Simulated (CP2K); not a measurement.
# CH4AlNO (SMILES C1[NH][AlH][O]1): PM6, part 2 of 2

CP2K 2026.2. The steps go on from the part before.

### 3 The triplet at the same level

Contents of molecule.xyz:

```xyz
8

C     -0.254000     0.762000    -0.440000
N      0.576900     0.253100     0.654700
Al     0.036100    -1.359500     0.209100
O     -0.820500    -0.429100    -0.975000
H      0.332400     1.276900    -1.213500
H     -1.052500     1.431000    -0.090700
H      1.107700     0.887000     1.221500
H      0.166000    -2.878600     0.578000
```

Contents of qs.inp:

```
&global
  project_name qs
  run_type ENERGY
  print_level MEDIUM
&end

&force_eval
  method QS
  &dft
    multiplicity 3
    uks T
    ! Quickstep
    &qs
      method PM6
      eps_default 1.0E-10
      &se
        &coulomb
          cutoff [angstrom] 50
          rc_range [angstrom] 0
        &end
        &exchange
          cutoff [angstrom] 50
          rc_range [angstrom] 0
        &end
      &end
    &end
    &poisson
      periodic NONE
      poisson_solver ANALYTIC
    &end
    ! self-consistent field
    &scf
      scf_guess ATOMIC
      eps_scf 1.0E-06
      max_scf 40
      &ot
        minimizer CG
        preconditioner FULL_SINGLE_INVERSE
      &end
      &outer_scf
        eps_scf 1.0E-06
        max_scf 10
      &end
    &end
    ! extra output
    &print
      &moments
        periodic F
        reference COM
        max_moment 1
      &end
      &mo_cubes
        nlumo 1
        nhomo -1
        write_cube F
      &end
      &hirshfeld OFF
      &end
    &end
  &end
  ! atoms, cell and kinds
  &subsys
    &cell
      abc 18.2 20.3 18.4
      periodic NONE
    &end
    &topology
      coord_file_name molecule.xyz
      coord_file_format XYZ
      &center_coordinates
      &end
    &end
  &end
&end
```

Started as:

```sh
$ OMP_NUM_THREADS=1 cp2k.psmp -i qs.inp -o qs.out
```

Log:

```text
CP2K| version string:                                       CP2K version 2026.2
 CP2K| Input file name                                                    qs.inp

 GLOBAL| Basis set file name                                           BASIS_SET
 GLOBAL| Potential file name                                           POTENTIAL
 GLOBAL| Coordinate file name                                       molecule.xyz
 GLOBAL| Method name                                                        CP2K
 GLOBAL| Project name                                                         qs
 GLOBAL| Run type                                                         ENERGY
 GLOBAL| FFT library                                                       FFTW3
 GLOBAL| Diagonalization library                                       ScaLAPACK
 GLOBAL| Global print level                                               MEDIUM
 GLOBAL| Total number of message passing processes                             1
 GLOBAL| Number of threads for this process                                    1
 GLOBAL| CPU model name                                                  UNKNOWN

 CELL| Volume [angstrom^3]:                                          6798.064000
 CELL| Vector a [angstrom]:      18.200     0.000     0.000   |a| =    18.200000
 CELL| Vector b [angstrom]:       0.000    20.300     0.000   |b| =    20.300000
 CELL| Vector c [angstrom]:       0.000     0.000    18.400   |c| =    18.400000
 CELL| Angle (b,c), alpha [degree]:                                    90.000000
 CELL| Angle (a,c), beta  [degree]:                                    90.000000
 CELL| Angle (a,b), gamma [degree]:                                    90.000000
 CELL| Numerically orthorhombic:                                             YES
 CELL| Periodicity                                                          NONE

 GENERATE|  Preliminary Number of Bonds generated:                             0
 GENERATE|  Achieved consistency in connectivity generation.

                                   2008 - 2015

 SEMIEMPIRICAL|                             Coulomb Integral cutoff/taper values
 SEMIEMPIRICAL| Cutoff [a.u.]                                             94.486
 SEMIEMPIRICAL| Taper  [a.u.]                                             94.486
 SEMIEMPIRICAL| Range  [a.u.]                                              0.000

 SEMIEMPIRICAL|                            Exchange Integral cutoff/taper values
 SEMIEMPIRICAL| Cutoff [a.u.]                                             94.486
 SEMIEMPIRICAL| Taper  [a.u.]                                             94.486
 SEMIEMPIRICAL| Range  [a.u.]                                              0.000

 ATOMIC KIND INFORMATION

  1. Atomic kind: C                                     Number of atoms:       1

     Orbital Basis Set                                             Carbon_STO-6G

       Number of orbital shell sets:                                           2
       Number of orbital shells:                                               2
       Number of primitive Cartesian functions:                               12
       Number of Cartesian basis functions:                                    4
       Number of spherical basis functions:                                    4
       Norm type:                                                              2

     AE Potential information for                                         Carbon
       Gaussian exponent of the core charge distribution:               3.373250
       Electronic configuration (s p d ...):                       2   2   0   0

  2. Atomic kind: N                                     Number of atoms:       1

     Orbital Basis Set                                           Nitrogen_STO-6G

       Number of orbital shell sets:                                           2
       Number of orbital shells:                                               2
       Number of primitive Cartesian functions:                               12
       Number of Cartesian basis functions:                                    4
       Number of spherical basis functions:                                    4
       Norm type:                                                              2

     AE Potential information for                                       Nitrogen
       Gaussian exponent of the core charge distribution:               3.555556
       Electronic configuration (s p d ...):                       2   3   0   0

  3. Atomic kind: Al                                    Number of atoms:       1

     Orbital Basis Set                                          Aluminium_STO-6G

       Number of orbital shell sets:                                           3
       Number of orbital shells:                                               3
       Number of primitive Cartesian functions:                               18
       Number of Cartesian basis functions:                                   10
       Number of spherical basis functions:                                    9
       Norm type:                                                              2

     AE Potential information for                                      Aluminium
       Gaussian exponent of the core charge distribution:               1.436369
       Electronic configuration (s p d ...):                       2   1   0   0

  4. Atomic kind: O                                     Number of atoms:       1

     Orbital Basis Set                                             Oxygen_STO-6G

       Number of orbital shell sets:                                           2
       Number of orbital shells:                                               2
       Number of primitive Cartesian functions:                               12
       Number of Cartesian basis functions:                                    4
       Number of spherical basis functions:                                    4
       Norm type:                                                              2

     AE Potential information for                                         Oxygen
       Gaussian exponent of the core charge distribution:               3.753049
       Electronic configuration (s p d ...):                       2   4   0   0

  5. Atomic kind: H                                     Number of atoms:       4

     Orbital Basis Set                                           Hydrogen_STO-6G

       Number of orbital shell sets:                                           1
       Number of orbital shells:                                               1
       Number of primitive Cartesian functions:                                6
       Number of Cartesian basis functions:                                    1
       Number of spherical basis functions:                                    1
       Norm type:                                                              2

     AE Potential information for                                       Hydrogen
       Gaussian exponent of the core charge distribution:              12.500000
       Electronic configuration (s p d ...):                       1   0   0   0

 MOLECULE KIND INFORMATION

 All atoms are their own molecule, skipping detailed information

 TOTAL NUMBERS AND MAXIMUM NUMBERS

  Total number of            - Atomic kinds:                                   5
                             - Atoms:                                          8
                             - Shell sets:                                    13
                             - Shells:                                        13
                             - Primitive Cartesian functions:                 78
                             - Cartesian basis functions:                     26
                             - Spherical basis functions:                     25

  Maximum angular momentum of the orbital basis functions:                     2

 MODULE QUICKSTEP: ATOMIC COORDINATES IN ANGSTROM

   Atom Kind Element         X             Y             Z       Z(eff)     Mass
      1    1 C     6      8.818400     11.635800      8.756000   4.0000  12.0107
      2    2 N     7      9.649300     11.126900      9.850700   5.0000  14.0067
      3    3 Al   13      9.108500      9.514300      9.405100   3.0000  26.9815
[... 4 lines of this table left out ...]
      8    5 H     1      9.238400      7.995200      9.774000   1.0000   1.0079

 SCF PARAMETERS         Density guess:                                    ATOMIC
                        --------------------------------------------------------
                        max_scf:                                              40
                        max_scf_history:                                       0
                        max_diis:                                              4
                        --------------------------------------------------------
                        eps_scf:                                        1.00E-06
                        eps_scf_history:                                0.00E+00
                        eps_diis:                                       0.00E+00
                        eps_eigval:                                     1.00E-05
                        --------------------------------------------------------
                        level_shift [a.u.]:                             0.000000
                        --------------------------------------------------------
                        Outer loop SCF in use
                        No variables optimised in outer loop
                        eps_scf                                         1.00E-06
                        max_scf                                               10
                        No outer loop optimization
                        step_size                                       5.00E-01

 PW_GRID| Information for grid number                                          1
 PW_GRID| Cutoff [a.u.]                                                      1.0
 PW_GRID| spherical cutoff:                                                   NO
 PW_GRID|   Bounds   1             -7       7                Points:          15
 PW_GRID|   Bounds   2             -9       8                Points:          18
 PW_GRID|   Bounds   3             -7       7                Points:          15
 PW_GRID| Volume element (a.u.^3)   11.33         Volume (a.u.^3)     45875.6104
 PW_GRID| Grid span                                                    FULLSPACE

 POISSON| Solver                                                        ANALYTIC
 POISSON| Periodicity                                                       NONE

 Extrapolation method: initial_guess

 Spin 1

 Number of electrons:                                                         12
 Number of occupied orbitals:                                                 12
 Number of molecular orbitals:                                                12

 Spin 2

 Number of electrons:                                                         10
 Number of occupied orbitals:                                                 10
 Number of molecular orbitals:                                                10

 Number of orbital functions:                                                 25
 Number of independent orbital functions:                                     25

 SCF WAVEFUNCTION OPTIMIZATION

  ----------------------------------- OT ---------------------------------------
  Minimizer      : CG                  : conjugate gradient
  Preconditioner : FULL_SINGLE_INVERSE : inversion of
                                         H + eS - 2*(Sc)(c^T*H*c+const)(Sc)^T
  Precond_solver : DEFAULT
  Line search    : 2PNT                : 2 energies, one gradient
  stepsize       :    0.08000000                  energy_gap     :    0.08000000
  eps_taylor     :   0.10000E-15                  max_taylor     :             4
  ----------------------------------- OT ---------------------------------------

  Step     Update method      Time    Convergence         Total energy    Change
  ------------------------------------------------------------------------------
     1 OT CG       0.80E-01    0.0     0.16767203       -21.5780381213 -2.16E+01
     - OT LS       0.27E+00    0.0                      -22.6319093611
     2 OT CG       0.27E+00    0.0     0.13216032       -23.1897492042 -1.61E+00
[... 75 lines of this table left out ...]
    40 OT CG       0.36E+00    0.0     0.00022168       -25.4900262383 -6.81E-06

  Leaving inner SCF loop after reaching    40 steps.

  Core-core repulsion energy [eV]:                           1279.37251019518840
  Core Hamiltonian energy [eV]:                             -1144.53164405837583
  Two-electron integral energy [eV]:                        -1656.91950924136677
  Electronic energy [eV]:                                   -1972.99139867905933

  Total energy [eV]:                                         -693.61888848387093

  Atomic reference energy [eV]:                               697.70789445009098
  Heat of formation [kcal/mol]:                                94.29472513989309

  outer SCF iter =    1 RMS gradient =   0.22E-03 energy =        -25.4900262383

  ----------------------------------- OT ---------------------------------------
  Minimizer      : CG                  : conjugate gradient
  Preconditioner : FULL_SINGLE_INVERSE : inversion of
                                         H + eS - 2*(Sc)(c^T*H*c+const)(Sc)^T
  Precond_solver : DEFAULT
  Line search    : 2PNT                : 2 energies, one gradient
  stepsize       :    0.08000000                  energy_gap     :    0.08000000
  eps_taylor     :   0.10000E-15                  max_taylor     :             4
  ----------------------------------- OT ---------------------------------------

  Step     Update method      Time    Convergence         Total energy    Change
  ------------------------------------------------------------------------------
     1 OT CG       0.80E-01    0.0     0.00021980       -25.4900307685 -4.53E-06
     - OT LS       0.32E+00    0.0                      -25.4900327539
     2 OT CG       0.32E+00    0.0     0.00012038       -25.4900370272 -6.26E-06
[... 23 lines of this table left out ...]
    14 OT CG       0.51E+00    0.0     0.00000073       -25.4900416357 -2.39E-10

  *** SCF run converged in    14 steps ***

  Core-core repulsion energy [eV]:                           1279.37251019518840
  Core Hamiltonian energy [eV]:                             -1144.49536818996057
  Two-electron integral energy [eV]:                        -1656.99289894988328
  Electronic energy [eV]:                                   -1972.99181766490233

  Total energy [eV]:                                         -693.61930746971382

  Atomic reference energy [eV]:                               697.70789445009098
  Heat of formation [kcal/mol]:                                94.28506309605470

  outer SCF iter =    2 RMS gradient =   0.73E-06 energy =        -25.4900416357
  outer SCF loop converged in   2 iterations or  106 steps

 POPULATION ANALYSIS

 # Atom  Element  Kind  Atomic population (alpha,beta)   Net charge  Spin moment
      1     C        1           2.434727     1.893021    -0.327748     0.541706
      2     N        2           2.809041     2.862067    -0.671109    -0.053026
      3     Al       3           1.221416     1.167307     0.611277     0.054109
[... 4 lines of this table left out ...]
      8     H        5           0.534570     0.534359    -0.068929     0.000210
 # Total charge and spin        12.000000    10.000000    -0.000000

 SE_DIPOLE| Dipole type                                             non-periodic
 SE_DIPOLE| Moment [a.u.]          -0.14666201       0.33215732      -0.22564882
 SE_DIPOLE| Moment [Debye]         -0.37277760       0.84425961      -0.57354205
 SE_DIPOLE| Derivative [a.u.]       0.00000000       0.00000000       0.00000000

 *** WARNING in qs_scf_post_se.F:140 :: Printing of MO cube files not ***
 *** implemented for Semi-Empirical method.                           ***

 ENERGY| Total FORCE_EVAL ( QS ) energy [hartree]            -25.490041635739654

 MEMORY| Estimated peak process memory [MiB]                                 139

 -------------------------------------------------------------------------------
 ----                             MULTIGRID INFO                            ----
 -------------------------------------------------------------------------------
 total grid count     :          3660              cutoff [a.u.]            1.00

 -------------------------------------------------------------------------------
 -                                                                             -
 -                                T I M I N G                                  -
 -                                                                             -
 -------------------------------------------------------------------------------
 SUBROUTINE                       CALLS  ASD         SELF TIME        TOTAL TIME
                                MAXIMUM       AVERAGE  MAXIMUM  AVERAGE  MAXIMUM
 CP2K                                 1  1.0    0.003    0.003    1.067    1.067
 qs_energies                          1  2.0    0.000    0.000    1.057    1.057
 scf_env_do_scf                       1  3.0    0.000    0.000    1.053    1.053
 scf_env_do_scf_inner_loop          106  4.0    0.007    0.007    1.032    1.032
 qs_scf_new_mos                     106  5.0    0.001    0.001    0.922    0.922
 qs_scf_loop_do_ot                  106  6.0    0.001    0.001    0.921    0.921
 ot_scf_mini                        106  7.0    0.001    0.001    0.854    0.854
 dbcsr_multiply_generic            2792 10.0    0.048    0.048    0.780    0.780
 ot_mini                            106  8.0    0.001    0.001    0.428    0.428
 qs_ot_get_derivative               108  9.0    0.000    0.000    0.381    0.381
 make_m2s                          5584 11.0    0.023    0.023    0.321    0.321
 qs_ot_get_p                        216  8.0    0.001    0.001    0.305    0.305
 qs_ot_get_derivative_diag           78 10.0    0.001    0.001    0.223    0.223
 multiply_cannon                   2792 11.0    0.133    0.133    0.222    0.222
 make_images                       5584 12.0    0.062    0.062    0.171    0.171
 -------------------------------------------------------------------------------

 -------------------------------------------------------------------------------
```

Wall time 1.3 s (1 thread of Arm Neoverse V1, shared host).

### 4 Results

The summary covers parts 1 to 2.

Level: PM6.

| quantity | value |
| --- | --- |
| singlet: total energy | -25.65444 Eh |
| singlet: dipole moment | 2.08 D |
| singlet: heat of formation | -8.9 kcal/mol |
| triplet: total energy | -25.49004 Eh |
| triplet: dipole moment | 1.09 D |
| triplet: heat of formation | 94.3 kcal/mol |
| vertical energy of the triplet above the singlet | 4.473 eV |

**Reading.** At this shape the triplet lies 4.47 eV (103 kcal/mol) above the singlet.
